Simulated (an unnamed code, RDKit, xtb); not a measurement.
**Solving GeSiH2F3, step by step**

Task: start from the formula GeSiH2F3 (odd number of electrons), draw up candidate structures, narrow them down in stages, and characterise the one that lies lowest at 298.15 K.

Plan: many cheap relaxations first (GFN2-xTB), then density-functional screening, relaxation at PBE0-D3(BJ)/def2-SVP, vibrations and a final energy. The numbers are computed, not measured.

5 further runs of the same task are left out: 5 set aside as unsound or not needed.

## (1) Candidates

All bonding patterns within simple valence rules are listed by program: one Lewis structure each, at most two rings and one unusual centre or charged pair. O–O, O–halogen and N–halogen bonds and N–N–N chains are not drawn. That gives 6 candidates.

| label | SMILES | spin |
| --- | --- | --- |
| c068 | [F][GeH2][Si](F)F | doublet |
| c163 | F[SiH2][Ge]([F])[F] | doublet |
| c277 | F[Si](F)(F)[GeH2] | doublet |
| c904 | F[SiH][GeH]([F])[F] | doublet |
| c938 | [F][Ge]([F])([F])[SiH2] | doublet |
| c998 | [F][GeH][SiH](F)F | doublet |

Candidates are built by distance geometry, with a force field where one applies, in up to four conformers (letters a to d). 10 starts with atoms placed at random are added, to find patterns that the rules miss.

**Question.** With final energies at CCSD(T)/def2-SVP + MP2/def2-TZVPP - MP2/def2-SVP, which structure will this search put lowest in free energy, and by what margin?

| quantity | value |
| --- | --- |
| lowest structure found | F[Si](F)(F)[GeH2], doublet, Cs |
| next finalist | [F][GeH][SiH](F)F, doublet, 27.2 kcal/mol higher in G |
| share at equilibrium, among the finalists | 100.0 % |
| harmonic wavenumbers, lowest and highest (PBE0-D3(BJ)/def2-SVP) | 88 and 2175 cm⁻¹ |
| rotational constants, same geometry | 0.1292, 0.04501, 0.04457 cm⁻¹ |
| dipole moment (PBE0/def2-TZVPD) | 2.35 D |
| HOMO energy (highest over α and β) (PBE0/def2-TZVPD) | -6.93 eV |
| LUMO energy (lowest over α and β) (PBE0/def2-TZVPD) | -3.56 eV |
| vertical ionisation energy (to the singlet cation) | 9.17 eV |
| vertical electron affinity | 1.72 eV |
| vertical quartet less doublet | +6.73 eV |

`F[Si](F)(F)[GeH2]` comes out lowest. Among the finalists first place is clear (27.2 kcal/mol); structures outside the list aren't covered. HF/STO-3G, r2SCAN-D4/def2-SVP, PBE0-D3(BJ)/def2-SVP, HF/def2-SVP and MP2/def2-SVP already put its bonding pattern lowest among the structures in one piece; GFN2-xTB favours the doublet F[SiH2][Ge]([F])[F] (c735, not a finalist). Lowest found is not proven lowest: the search is finite, and each finalist counts with one conformer. Patterns outside the rules of the enumeration were met only by chance.
